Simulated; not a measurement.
# Se: a trial structure relaxed

Aim: relax a trial structure of Se and see where it ends.

Computed with an electronic-structure code (DFT PBE, scalar-relativistic, plane waves, PAW, unless a step's input says otherwise).

## 1. The system as given

Symmetry: Imma, No. 74, orthorhombic system. Conventional cell: a = 4.152 Å, b = 5.038 Å, c = 6.876 Å, α = 90.00°, β = 90.00°, γ = 90.00°. Around Se (site symmetry 2/m) lie 6 Se at 2.37 to 2.52 Å. Around Se (site symmetry 2/m) lie 6 Se at 2.08 to 2.37 Å.

Coordinates:

```cif
data_structure
_symmetry_space_group_name_H-M 'Imma'
_symmetry_Int_Tables_number 74
_cell_length_a 4.1524
_cell_length_b 5.0376
_cell_length_c 6.8755
_cell_angle_alpha 90.000
_cell_angle_beta 90.000
_cell_angle_gamma 90.000
_cell_volume 143.82
loop_
_atom_site_label
_atom_site_type_symbol
_atom_site_symmetry_multiplicity
_atom_site_Wyckoff_symbol
_atom_site_fract_x
_atom_site_fract_y
_atom_site_fract_z
_atom_site_occupancy
Se1 Se 4 a 0.00000 0.50000 0.00000 1
Se2 Se 4 c 0.75000 0.25000 0.25000 1
```

The cell is invented: 4-, 6-connected net of one element (Imma, No. 74). Lengths come from tabulated atomic sizes and are only a guess.

## 2. Probe: one point on a coarse mesh

input.yaml

```yaml
crystal:
  lattice:
    - [-2.07618998, 2.51881973, 3.43775758]
    - [2.07618998, -2.51881973, 3.43775758]
    - [2.07618998, 2.51881973, -3.43775758]
  atoms:
    - { symbol: Se, position: [0.0, 0.0, 0.0] }
    - { symbol: Se, position: [0.5, 0.0, 0.5] }
    - { symbol: Se, position: [0.0, 0.0, 0.5] }
    - { symbol: Se, position: [0.0, 0.5, 0.0] }
basis:
  ecutwfc: 420
kpoints:
  mp_grid: { grid: [6, 6, 6] }
hamiltonian:
  xc: pbe
scf:
  occupations: { method: gaussian, width: 0.1 }
  lower_state_search: "off"
output:
  forces: true
  stress: true
  eigenvalues: true
```

On the command line:

```console
> dft run input.yaml --threads 1 --pin off --max-ram 2560MiB --backend cpu --events-out ev --progress --plain --runs-dir out
```

The program printed, shortened:

```text
Warning: RAYON_NUM_THREADS=1 ignored (pool sized by the plan → 1); use --threads N
[...]
Pseudopotentials: kind: paw
Pseudopotential: Se, paw, valence charge 16, recommended cutoff 420 eV (normal), Se.paw
Functional definition: PBE
[...]
Crystal: 4 atoms, lattice volume = 71.912 Å³
Basis set: ecut = 420 eV, 1401 PW (Γ), exchange–correlation on 64×64×64 points (8 copies of the dense FFT grid, shifted against one another)
Bands: 39, of which v1, the nominal top of the filled ones, is band 32 counted from 1 (31 counted from 0)
Symmetry: 8 space group operations
Space group: Imma (ITA 74), of the structure as read, at distance tolerance 4.2e-5 Å
k-points: 46 of 216
[...]
SCF iter   1: F=—  HF=-21865.327170 eV  |F-HF|=—  |Δ(HF+E_count)|=         —  Δρ=9.20e-3  dr2=8.86e-2  ethr=1.77e-3  ⟨swp⟩=6.9  Hψ=7363  notcnv=0  defer=9
[...]
SCF iter   6: F=-21865.303865 eV  HF=-21865.303865 eV  |F-HF|=4.50e-8  |Δ(HF+E_count)|=   2.11e-6  Δρ=8.23e-6  dr2=8.61e-8  ethr=1.56e-10  ⟨swp⟩=10.0  Hψ=10224  notcnv=0
[...]
SCF converged after 6 iterations
Free energy (F): -21865.303865 eV
[...]
E sigma→0 (E₀):  -21865.300001 eV
Entropy (-TS):   -0.007727 eV (-1.932 meV/atom)
Fermi energy:    14.451115 eV
[...]
--- Forces (eV/Å), atoms counted from 1 ---
  atom   1  Se    -0.00000000    -0.00000000     0.00000000
  atom   2  Se     0.00000000     0.00000000     0.00000000
  atom   3  Se    -0.00000000    -0.00000000     0.00000000
  atom   4  Se     0.00000000     0.00000000     0.00000000
[...]
--- Stress (GPa, compression-positive) ---
      112.727928      -0.000000      -0.000000
       -0.000000      71.518974       0.000000
       -0.000000       0.000000      78.788252
  P = ⅓ Tr σ = 87.6784 GPa (876.784 kbar)
--- Band table (eV; the first three rows and the last of 46) ---
[...]
```

Run time: 5.3 s. Hardware: 1 thread of Arm Neoverse V2, shared host; peak memory 0.37 GiB.

From the probe: pressure 87.7 GPa, largest force 0.00 eV/Å, gap on this mesh none (metal). A cheap, loose relaxation comes first.

## 3. Coarse relaxation

input.yaml: that of step 2 with these lines changed.

```diff
@@ -23 +23,6 @@
   eigenvalues: true
+relax:
+  adjacent_minimum: "off"
+  f_tol: 0.04
+  max_steps: 70
+  cell: { stress_tol: 0.4 }
```

On the command line:

```console
> dft run input.yaml --threads 1 --pin off --max-ram 2560MiB --backend cpu --events-out ev --progress --plain --runs-dir out
```

The program printed:

```text
Warning: RAYON_NUM_THREADS=1 ignored (pool sized by the plan → 1); use --threads N
Engine: dft, aarch64-unknown-linux-gnu
Pseudopotentials: kind: paw
Pseudopotential: Se, paw, valence charge 16, recommended cutoff 420 eV (normal), Se.paw
Functional definition: PBE
  parameter kappa = 0.804
  parameter beta = 0.06672455060314922
  exchange = pbe_x(kappa = kappa, mu = beta*pi^2/3)
  correlation = pbe_c(beta = beta)
Crystal: 4 atoms, lattice volume = 71.912 Å³
Basis set: ecut = 420 eV, 1401 PW (Γ), exchange–correlation on 64×64×64 points (8 copies of the dense FFT grid, shifted against one another)
Bands: 39, of which v1, the nominal top of the filled ones, is band 32 counted from 1 (31 counted from 0)
Symmetry: 8 space group operations
Space group: Imma (ITA 74), of the structure as read, at distance tolerance 4.2e-5 Å
k-points: 46 of 216
Non-local potential: Se, projectors of the file, l = 0: 2, l = 1: 2, l = 2: 3, l = 3: 1
PAW form: soft (Blöchl's): semilocal exchange-correlation on the pseudo side does not see the compensation charge
PAW one-centre angular grid: Se, 590 points (default); XC on 64 Gauss nodes
Initial density: superposition of atomic densities (neutral atoms: chi_scale 0, normalization atom), corrected by the library's trained network
Initial wavefunctions: pseudopotential atomic-orbital guess
Functional: x = pbe(κ = 0.804, μ = 0.2195149727645171), c = pbe(β = 0.06672455060314922)
SCF iter   1: F=—  HF=-21865.327170 eV  |F-HF|=—  |Δ(HF+E_count)|=         —  Δρ=9.20e-3  dr2=8.86e-2  ethr=1.77e-3  ⟨swp⟩=6.9  Hψ=7363  notcnv=0  defer=9
preconditioner: auto → LDOS  [metal: Δε(μ)=0.044 eV  Ē_g=12.765 eV  σ=0.100 eV  W_gap=0.24  n_scr=16 (ndim 8)  ℏωp=21.5 eV  f_vac=0.145  D(μ)=1.43/eV (n_scr^D=10)  β→1.0]
SCF iter   2: F=—  HF=-21865.307846 eV  |F-HF|=—  |Δ(HF+E_count)|=   1.93e-2  Δρ=3.57e-3  dr2=1.13e-2  ethr=1.38e-4  ⟨swp⟩=2.2  Hψ=2973  notcnv=0  defer=72
SCF iter   3: F=—  HF=-21865.303877 eV  |F-HF|=—  |Δ(HF+E_count)|=   3.97e-3  Δρ=5.15e-4  dr2=2.26e-4  ethr=1.77e-5  ⟨swp⟩=2.0  Hψ=3278  notcnv=0  defer=72
SCF iter   4: F=—  HF=-21865.303859 eV  |F-HF|=—  |Δ(HF+E_count)|=   1.80e-5  Δρ=1.41e-4  dr2=1.12e-5  ethr=3.53e-7  ⟨swp⟩=2.0  Hψ=3197  notcnv=0  defer=72
SCF iter   5: F=—  HF=-21865.303863 eV  |F-HF|=—  |Δ(HF+E_count)|=   3.90e-6  Δρ=4.31e-5  dr2=1.36e-6  ethr=1.76e-8  ⟨swp⟩=2.1  Hψ=3203  notcnv=0  defer=72
SCF iter   6: F=-21865.303865 eV  HF=-21865.303865 eV  |F-HF|=4.50e-8  |Δ(HF+E_count)|=   2.11e-6  Δρ=8.23e-6  dr2=8.61e-8  ethr=1.56e-10  ⟨swp⟩=10.0  Hψ=10224  notcnv=0
SCF 1 converged in 6 iterations: F = -21865.303865 eV  dr2 = 8.61e-8
relax step   1: F+E_penalty+E_count = -21865.30386520 eV  Δ(F+E_penalty+E_count) = +0.000e0 eV  max|allowed force component| = 8.875e-29 eV/Å  Δτ_max = 0.0000 Å  P = +87.678 GPa  Ω = 71.912 Å³  (6 SCF iters, dr2 threshold 1.00e-7 eV, accepted)
Crystal: 4 atoms, lattice volume = 80.382 Å³
Basis set: ecut = 420 eV, 1581 PW (Γ), exchange–correlation on 64×64×64 points (8 copies of the dense FFT grid, shifted against one another)
Initial density: handed on by an earlier stage of this run
Initial wavefunctions: those handed on with the density
iter 1 solved again at ethr=6.15e-5 eV; its pass at ethr=3.10e-3 eV (dr2=3.94e-2 eV) is discarded
SCF iter   1: F=—  HF=-21869.209639 eV  |F-HF|=—  |Δ(HF+E_count)|=         —  Δρ=5.58e-3  dr2=4.12e-2  ethr=6.15e-5  ⟨swp⟩=2.0  Hψ=10054  notcnv=0
preconditioner: auto → LDOS  [metal: Δε(μ)=0.032 eV  Ē_g=12.129 eV  σ=0.100 eV  W_gap=0.17  n_scr=24 (ndim 8)  ℏωp=20.3 eV  f_vac=0.192  D(μ)=2.39/eV (n_scr^D=14)  β→1.0]
SCF iter   2: F=—  HF=-21869.202459 eV  |F-HF|=—  |Δ(HF+E_count)|=   7.18e-3  Δρ=1.95e-3  dr2=2.40e-3  ethr=6.15e-5  ⟨swp⟩=2.0  Hψ=3589  notcnv=0
SCF iter   3: F=—  HF=-21869.201431 eV  |F-HF|=—  |Δ(HF+E_count)|=   1.03e-3  Δρ=5.42e-4  dr2=4.91e-4  ethr=3.75e-6  ⟨swp⟩=2.0  Hψ=3288  notcnv=0
SCF iter   4: F=—  HF=-21869.201000 eV  |F-HF|=—  |Δ(HF+E_count)|=   4.32e-4  Δρ=2.44e-4  dr2=1.02e-4  ethr=7.67e-7  ⟨swp⟩=2.0  Hψ=3268  notcnv=0
SCF iter   5: F=—  HF=-21869.200996 eV  |F-HF|=—  |Δ(HF+E_count)|=   4.07e-6  Δρ=4.36e-5  dr2=3.32e-6  ethr=1.59e-7  ⟨swp⟩=2.0  Hψ=2976  notcnv=0
SCF iter   6: F=-21869.200995 eV  HF=-21869.200995 eV  |F-HF|=6.89e-8  |Δ(HF+E_count)|=   1.21e-6  Δρ=8.47e-6  dr2=8.83e-8  ethr=6.25e-10  ⟨swp⟩=7.1  Hψ=9459  notcnv=0
SCF 2 converged in 6 iterations: F = -21869.200995 eV  dr2 = 8.83e-8
relax step   2: F+E_penalty+E_count = -21869.20099453 eV  Δ(F+E_penalty+E_count) = -3.897e0 eV  max|allowed force component| = 3.934e-29 eV/Å  Δτ_max = 0.0000 Å  P = +56.207 GPa  Ω = 80.382 Å³  energy of the carried Pulay correction = -1.310e-3 eV  (6 SCF iters, dr2 threshold 4.00e-7 eV, accepted)
Crystal: 4 atoms, lattice volume = 89.590 Å³
Basis set: ecut = 420 eV, 1767 PW (Γ), exchange–correlation on 64×64×64 points (8 copies of the dense FFT grid, shifted against one another)
iter 1 solved again at ethr=5.35e-5 eV; its pass at ethr=3.10e-3 eV (dr2=3.42e-2 eV) is discarded
SCF iter   1: F=—  HF=-21871.850142 eV  |F-HF|=—  |Δ(HF+E_count)|=         —  Δρ=4.70e-3  dr2=3.44e-2  ethr=5.35e-5  ⟨swp⟩=1.4  Hψ=10021  notcnv=0
preconditioner: auto → LDOS  [metal: Δε(μ)=0.028 eV  Ē_g=11.539 eV  σ=0.100 eV  W_gap=0.16  n_scr=24 (ndim 8)  ℏωp=19.2 eV  f_vac=0.215  D(μ)=3.02/eV (n_scr^D=16)  β→1.0]
SCF iter   2: F=—  HF=-21871.842852 eV  |F-HF|=—  |Δ(HF+E_count)|=   7.29e-3  Δρ=1.51e-3  dr2=1.52e-3  ethr=5.35e-5  ⟨swp⟩=2.0  Hψ=3545  notcnv=0
SCF iter   3: F=—  HF=-21871.842955 eV  |F-HF|=—  |Δ(HF+E_count)|=   1.03e-4  Δρ=5.16e-4  dr2=5.26e-4  ethr=2.37e-6  ⟨swp⟩=2.0  Hψ=3295  notcnv=0
SCF iter   4: F=—  HF=-21871.842368 eV  |F-HF|=—  |Δ(HF+E_count)|=   5.87e-4  Δρ=1.80e-4  dr2=7.15e-5  ethr=8.23e-7  ⟨swp⟩=2.0  Hψ=3269  notcnv=0
SCF iter   5: F=—  HF=-21871.842363 eV  |F-HF|=—  |Δ(HF+E_count)|=   4.75e-6  Δρ=4.17e-5  dr2=2.92e-6  ethr=1.12e-7  ⟨swp⟩=2.0  Hψ=3271  notcnv=0
SCF iter   6: F=-21871.842362 eV  HF=-21871.842363 eV  |F-HF|=2.24e-7  |Δ(HF+E_count)|=   4.59e-7  Δρ=1.26e-5  dr2=2.67e-7  ethr=6.25e-10  ⟨swp⟩=7.8  Hψ=9414  notcnv=0
SCF 3 converged in 6 iterations: F = -21871.842362 eV  dr2 = 2.67e-7
relax step   3: F+E_penalty+E_count = -21871.84236232 eV  Δ(F+E_penalty+E_count) = -2.641e0 eV  max|allowed force component| = 1.231e-28 eV/Å  Δτ_max = 0.0000 Å  P = +33.970 GPa  Ω = 89.590 Å³  energy of the carried Pulay correction = -2.581e-3 eV  (6 SCF iters, dr2 threshold 4.00e-7 eV, accepted)
[... from here on, the SCF cycles and remarks between the steps are left out ...]
relax step   4: F+E_penalty+E_count = -21873.62433405 eV  Δ(F+E_penalty+E_count) = -1.782e0 eV  max|allowed force component| = 8.283e-30 eV/Å  Δτ_max = 0.0000 Å  P = +16.999 GPa  Ω = 100.843 Å³  energy of the carried Pulay correction = -3.953e-3 eV  (6 SCF iters, dr2 threshold 4.00e-7 eV, accepted)
relax step   5: F+E_penalty+E_count = -21874.43954033 eV  Δ(F+E_penalty+E_count) = -8.152e-1 eV  max|allowed force component| = 4.733e-30 eV/Å  Δτ_max = 0.0000 Å  P = +6.155 GPa  Ω = 112.072 Å³  energy of the carried Pulay correction = -5.163e-3 eV  (6 SCF iters, dr2 threshold 4.00e-7 eV, accepted)
relax step   6: F+E_penalty+E_count = -21874.62762939 eV  Δ(F+E_penalty+E_count) = -1.881e-1 eV  max|allowed force component| = 2.761e-30 eV/Å  Δτ_max = 0.0000 Å  P = -0.348 GPa  Ω = 120.974 Å³  energy of the carried Pulay correction = -6.041e-3 eV  (6 SCF iters, dr2 threshold 4.00e-7 eV, accepted)
relax step   7: F+E_penalty+E_count = -21874.69015945 eV  Δ(F+E_penalty+E_count) = -6.253e-2 eV  max|allowed force component| = 8.677e-30 eV/Å  Δτ_max = 0.0000 Å  P = -0.978 GPa  Ω = 120.252 Å³  energy of the carried Pulay correction = -6.008e-3 eV  (6 SCF iters, dr2 threshold 4.00e-7 eV, accepted)
relax step   8: F+E_penalty+E_count = -21874.67177056 eV  Δ(F+E_penalty+E_count) = +1.839e-2 eV  max|allowed force component| = 1.104e-29 eV/Å  Δτ_max = 0.0000 Å  P = -0.194 GPa  Ω = 117.550 Å³  energy of the carried Pulay correction = -5.785e-3 eV  (5 SCF iters, dr2 threshold 4.00e-7 eV, rejected (line search))
relax step   9: F+E_penalty+E_count = -21874.70584895 eV  Δ(F+E_penalty+E_count) = -1.569e-2 eV  max|allowed force component| = 4.733e-30 eV/Å  Δτ_max = 0.0000 Å  P = +0.880 GPa  Ω = 116.915 Å³  energy of the carried Pulay correction = -5.707e-3 eV  (6 SCF iters, accepted)
relax step  10: F+E_penalty+E_count = -21874.71071585 eV  Δ(F+E_penalty+E_count) = -4.867e-3 eV  max|allowed force component| = 1.026e-29 eV/Å  Δτ_max = 0.0000 Å  P = -0.037 GPa  Ω = 118.003 Å³  energy of the carried Pulay correction = -5.816e-3 eV  (4 SCF iters, dr2 threshold 4.00e-7 eV, accepted)
relax step  11: F+E_penalty+E_count = -21874.92119922 eV  Δ(F+E_penalty+E_count) = -2.105e-1 eV  max|allowed force component| = 2.761e-30 eV/Å  Δτ_max = 0.0000 Å  P = +2.772 GPa  Ω = 118.003 Å³  stress off target by 3.70e0 GPa  SCF on the basis re-selected at this cell (its energy is not comparable with the rows above)  (7 SCF iters)
relax step  12: F+E_penalty+E_count = -21874.98199398 eV  Δ(F+E_penalty+E_count) = -6.079e-2 eV  max|allowed force component| = 3.096e-29 eV/Å  Δτ_max = 0.0000 Å  P = +0.905 GPa  Ω = 121.965 Å³  energy of the carried Pulay correction = -1.911e-4 eV  (5 SCF iters, dr2 threshold 4.00e-7 eV, accepted)
relax step  13: F+E_penalty+E_count = -21874.99021571 eV  Δ(F+E_penalty+E_count) = -8.222e-3 eV  max|allowed force component| = 3.155e-30 eV/Å  Δτ_max = 0.0000 Å  P = +0.003 GPa  Ω = 124.275 Å³  energy of the carried Pulay correction = -2.990e-4 eV  (5 SCF iters, dr2 threshold 4.00e-7 eV, accepted)
iter 1 solved again at ethr=1.18e-7 eV; its pass at ethr=3.10e-3 eV (dr2=7.54e-5 eV) is discarded
SCF iter   1: F=—  HF=-21874.969654 eV  |F-HF|=—  |Δ(HF+E_count)|=         —  Δρ=7.74e-4  dr2=3.16e-5  ethr=1.18e-7  ⟨swp⟩=3.0  Hψ=11646  notcnv=0
preconditioner: auto → LDOS  [metal: Δε(μ)=0.008 eV  Ē_g=9.994 eV  σ=0.100 eV  W_gap=0.05  n_scr=34 (ndim 8)  ℏωp=16.3 eV  f_vac=0.265  D(μ)=2.77/eV (n_scr^D=14)  β→1.0]
SCF iter   2: F=—  HF=-21874.990410 eV  |F-HF|=—  |Δ(HF+E_count)|=   2.08e-2  Δρ=6.01e-5  dr2=1.21e-5  ethr=4.94e-8  ⟨swp⟩=3.0  Hψ=3000  notcnv=0
SCF iter   3: F=—  HF=-21874.990331 eV  |F-HF|=—  |Δ(HF+E_count)|=   7.91e-5  Δρ=4.51e-5  dr2=2.24e-6  ethr=1.89e-8  ⟨swp⟩=2.0  Hψ=2317  notcnv=0
SCF iter   4: F=—  HF=-21874.990447 eV  |F-HF|=—  |Δ(HF+E_count)|=   1.15e-4  Δρ=7.04e-6  dr2=5.15e-8  ethr=3.50e-9  ⟨swp⟩=2.3  Hψ=3221  notcnv=0
SCF iter   5: F=—  HF=-21874.990447 eV  |F-HF|=—  |Δ(HF+E_count)|=   1.35e-7  Δρ=2.71e-6  dr2=1.34e-8  ethr=8.05e-11  ⟨swp⟩=2.0  Hψ=3277  notcnv=0
SCF iter   6: F=-21874.990447 eV  HF=-21874.990447 eV  |F-HF|=1.36e-9  |Δ(HF+E_count)|=   1.20e-7  Δρ=4.94e-7  dr2=6.78e-10  ethr=4.00e-12  ⟨swp⟩=3.7  Hψ=7532  notcnv=0
the search or the solves at the SCF's close seem to have found levels that the self-consistency loop had missed (the run counts 3). By its estimate they hold under 1e-12 electrons; where the run keeps them, the occupations were computed again with them
SCF 14 converged in 6 iterations: F = -21874.990447 eV  dr2 = 6.78e-10
relax step  14: F+E_penalty+E_count = -21874.99044700 eV  Δ(F+E_penalty+E_count) = -2.313e-4 eV  max|allowed force component| = 3.155e-30 eV/Å  Δτ_max = 0.0000 Å  P = -0.000 GPa  Ω = 124.275 Å³  stress off target by 3.67e-1 GPa  SCF on the basis re-selected at this cell (its energy is not comparable with the rows above)  (6 SCF iters)
basis re-selected at this cell: Δ(F+E_penalty+E_count) = -2.313e-4 eV, ΔP = -0.003 GPa vs the last step (what re-selecting the basis moved, of the pressure what is left beyond the Pulay correction that the steps carried, after the strain that the cell walked since its last selection, with what the two solves' SCF thresholds leave and, on support functions, any second-order correction that the steps lacked; it is no measure of the basis error at this ecutwfc). This SCF's stress stands 3.67e-1 GPa from its target on what of the cell is left free (relax.cell.stress_tol is 4.00e-1 GPa) and its largest allowed force component is 3.16e-30 eV/Å (relax.f_tol is 4.00e-2 eV/Å): within both
SCF converged after 6 iterations
Free energy (F): -21874.990447 eV
Harris-Foulkes:  -21874.990447 eV  (|F-HF|=1.36e-9)
Internal energy: -21874.976565 eV  (E = F + TS)
E sigma→0 (E₀):  -21874.983506 eV
Entropy (-TS):   -0.013882 eV (-3.470 meV/atom)
Fermi energy:    5.475059 eV
--- Per-component energies (eV) ---
  E_band       = -1732.550301
  E_kinetic    = 465.538820
  E_local      = -11675.288379  (includes V_loc(G=0)·N_el)
  E_nonlocal   = -2376.313755
  E_hartree    = 5686.565435
  E_xc         = -413.109389
  E_vxc        = -387.593555  (∫ρ·V_xc dr)
  E_paw        = -7648.882517  (= ΣΔE_a)
  E_vpaw       = 867.979484  (= ΣTr[D̂ρ^β])
  E_aug_tail   = -0.002451  (compensation charges beyond the density's cutoff)
  E_ewald      = -5913.484330
  E_smearing   = -0.013882  (= −TS)
  E_closure    = 0.000000  (closes the sum)
  Σ components = -21874.990447   (vs F -21874.990447, Δ=0.00e0)
--- Forces (eV/Å), atoms counted from 1 ---
  atom   1  Se     0.00000000    -0.00000000    -0.00000000
  atom   2  Se     0.00000000     0.00000000     0.00000000
  atom   3  Se    -0.00000000    -0.00000000    -0.00000000
  atom   4  Se     0.00000000    -0.00000000    -0.00000000
  max |Σ_I F_I| component: 9.47e-30 eV/Å
--- Stress (GPa, compression-positive) ---
        0.169244       0.000000       0.000000
        0.000000       0.197087       0.000000
        0.000000       0.000000      -0.367349
  P = ⅓ Tr σ = -0.0003 GPa (-0.003 kbar)
--- Band table (eV; the first three rows and the last of 46) ---
  k-point 0: bands = ["-42.9154", "-42.9138", "-42.8955", "-42.8797", "-42.8795", "-42.8774", "-42.8597", "-42.8595", "-42.8210", "-42.8205", "-42.8143", "-42.8045", "-42.7373", "-42.7370", "-42.7365", "-42.7326", "-42.7307", "-42.7294", "-42.7253", "-42.7248", "-10.2037", "-7.2061", "-5.7509", "-5.7486", "-2.2818", "0.0951", "1.1973", "1.2002", "1.4820", "3.5004", "7.2742", "7.3413", "7.3427", "7.6384", "8.3916", "10.0669", "10.0762", "10.3484", "11.7095"]
  k-point 1: bands = ["-42.9124", "-42.9106", "-42.8935", "-42.8815", "-42.8805", "-42.8769", "-42.8623", "-42.8619", "-42.8205", "-42.8197", "-42.8147", "-42.8057", "-42.7373", "-42.7369", "-42.7362", "-42.7322", "-42.7304", "-42.7299", "-42.7258", "-42.7253", "-10.0296", "-7.1730", "-6.4343", "-5.9629", "-1.4315", "0.6478", "1.1223", "1.4578", "1.7313", "3.3504", "6.5691", "6.5714", "7.2758", "7.5376", "8.7221", "8.9304", "9.1202", "10.8265", "11.5999"]
  k-point 2: bands = ["-42.9046", "-42.9023", "-42.8878", "-42.8868", "-42.8841", "-42.8753", "-42.8696", "-42.8674", "-42.8193", "-42.8171", "-42.8160", "-42.8088", "-42.7374", "-42.7371", "-42.7349", "-42.7313", "-42.7310", "-42.7296", "-42.7273", "-42.7267", "-9.5166", "-7.6164", "-7.0507", "-6.4004", "0.0425", "1.0007", "2.0803", "2.2189", "2.5051", "3.2365", "4.9827", "5.0896", "6.2174", "6.4359", "7.5647", "7.7336", "10.7893", "12.0215", "12.1627"]
  k-point 45: bands = ["-42.9145", "-42.9141", "-42.8868", "-42.8865", "-42.8794", "-42.8792", "-42.8585", "-42.8583", "-42.8223", "-42.8218", "-42.8093", "-42.8089", "-42.7371", "-42.7366", "-42.7339", "-42.7334", "-42.7320", "-42.7315", "-42.7253", "-42.7248", "-9.0841", "-9.0810", "-5.8747", "-5.8724", "-0.2515", "-0.2474", "2.9548", "2.9564", "3.0621", "3.0647", "4.2280", "4.2297", "4.9422", "4.9432", "10.0091", "10.0186", "11.2744", "11.2749", "13.2630"]
--- Relaxed structure (12 steps of the walk, 11 accepted, 2 SCFs on fresh bases) ---
  F+E_penalty+E_count = -21874.99044700 eV   max|allowed force component| = 3.155e-30 eV/Å   (the final SCF, on the basis selected at the relaxed cell)
  cell:  # Å, volume = 124.2755 Å³
    - [-2.636891311786122, 2.635953587612528, 4.46987632826934]
    - [2.636891311786122, -2.635953587612528, 4.46987632826934]
    - [2.636891311786122, 2.635953587612528, -4.46987632826934]
  atoms:
    - { symbol: Se, position: [5.157137561801376e-34, 3.7116993433046864e-34, 8.781301194164365e-34] }
    - { symbol: Se, position: [0.5, -1.3144696151966177e-34, 0.5] }
    - { symbol: Se, position: [0.0, 0.0, 0.5] }
    - { symbol: Se, position: [0.0, 0.5, 0.0] }
```

Wall time 98 s (1 thread of Arm Neoverse V2, shared host); peak memory 0.46 GiB.

Step by step:

| step | E - E(step 1) (eV/cell) | largest force component (eV/Å) | pressure (GPa) | volume (Å³) |
| --- | --- | --- | --- | --- |
| 1 | 0.0000 | 0.0000 | 87.68 | 71.91 |
| 2 | -3.8971 | 0.0000 | 56.21 | 80.38 |
| 3 | -6.5385 | 0.0000 | 33.97 | 89.59 |
| 4 | -8.3205 | 0.0000 | 17.00 | 100.84 |
| 5 | -9.1357 | 0.0000 | 6.16 | 112.07 |
| 6 | -9.3238 | 0.0000 | -0.35 | 120.97 |
| 7 | -9.3863 | 0.0000 | -0.98 | 120.25 |
| 8 | -9.3679 | 0.0000 | -0.19 | 117.55 |
| 9 | -9.4020 | 0.0000 | 0.88 | 116.91 |
| 10 | -9.4069 | 0.0000 | -0.04 | 118.00 |
| 11 | -9.6173 | 0.0000 | 2.77 | 118.00 |
| 12 | -9.6781 | 0.0000 | 0.91 | 121.96 |
| 13 | -9.6864 | 0.0000 | 0.00 | 124.28 |
| 14 | -9.6866 | 0.0000 | 0.00 | 124.28 |

Step 1 is the start. Steps 11, 14 each repeat the geometry before them on a plane-wave basis chosen anew, so the energy can jump there without any move. Step 8 was tried and not accepted.

Lengths and angles in the start's conventional setting:

|  | before | after | change |
| --- | --- | --- | --- |
| a (Å) | 4.152 | 5.274 | +27.0 % |
| b (Å) | 5.038 | 5.272 | +4.7 % |
| c (Å) | 6.876 | 8.940 | +30.0 % |
| volume (Å³/atom) | 17.98 | 31.07 | +72.8 % |
| shortest distance (Å) | 2.076 | 2.636 | +27.0 % |
| space group (0.01 Å) | Imma | I4_1/amd | changed |

The run keeps the 8 symmetry operations of the start, so it could not have lowered the symmetry.

(Continued in part 2 of 2.)
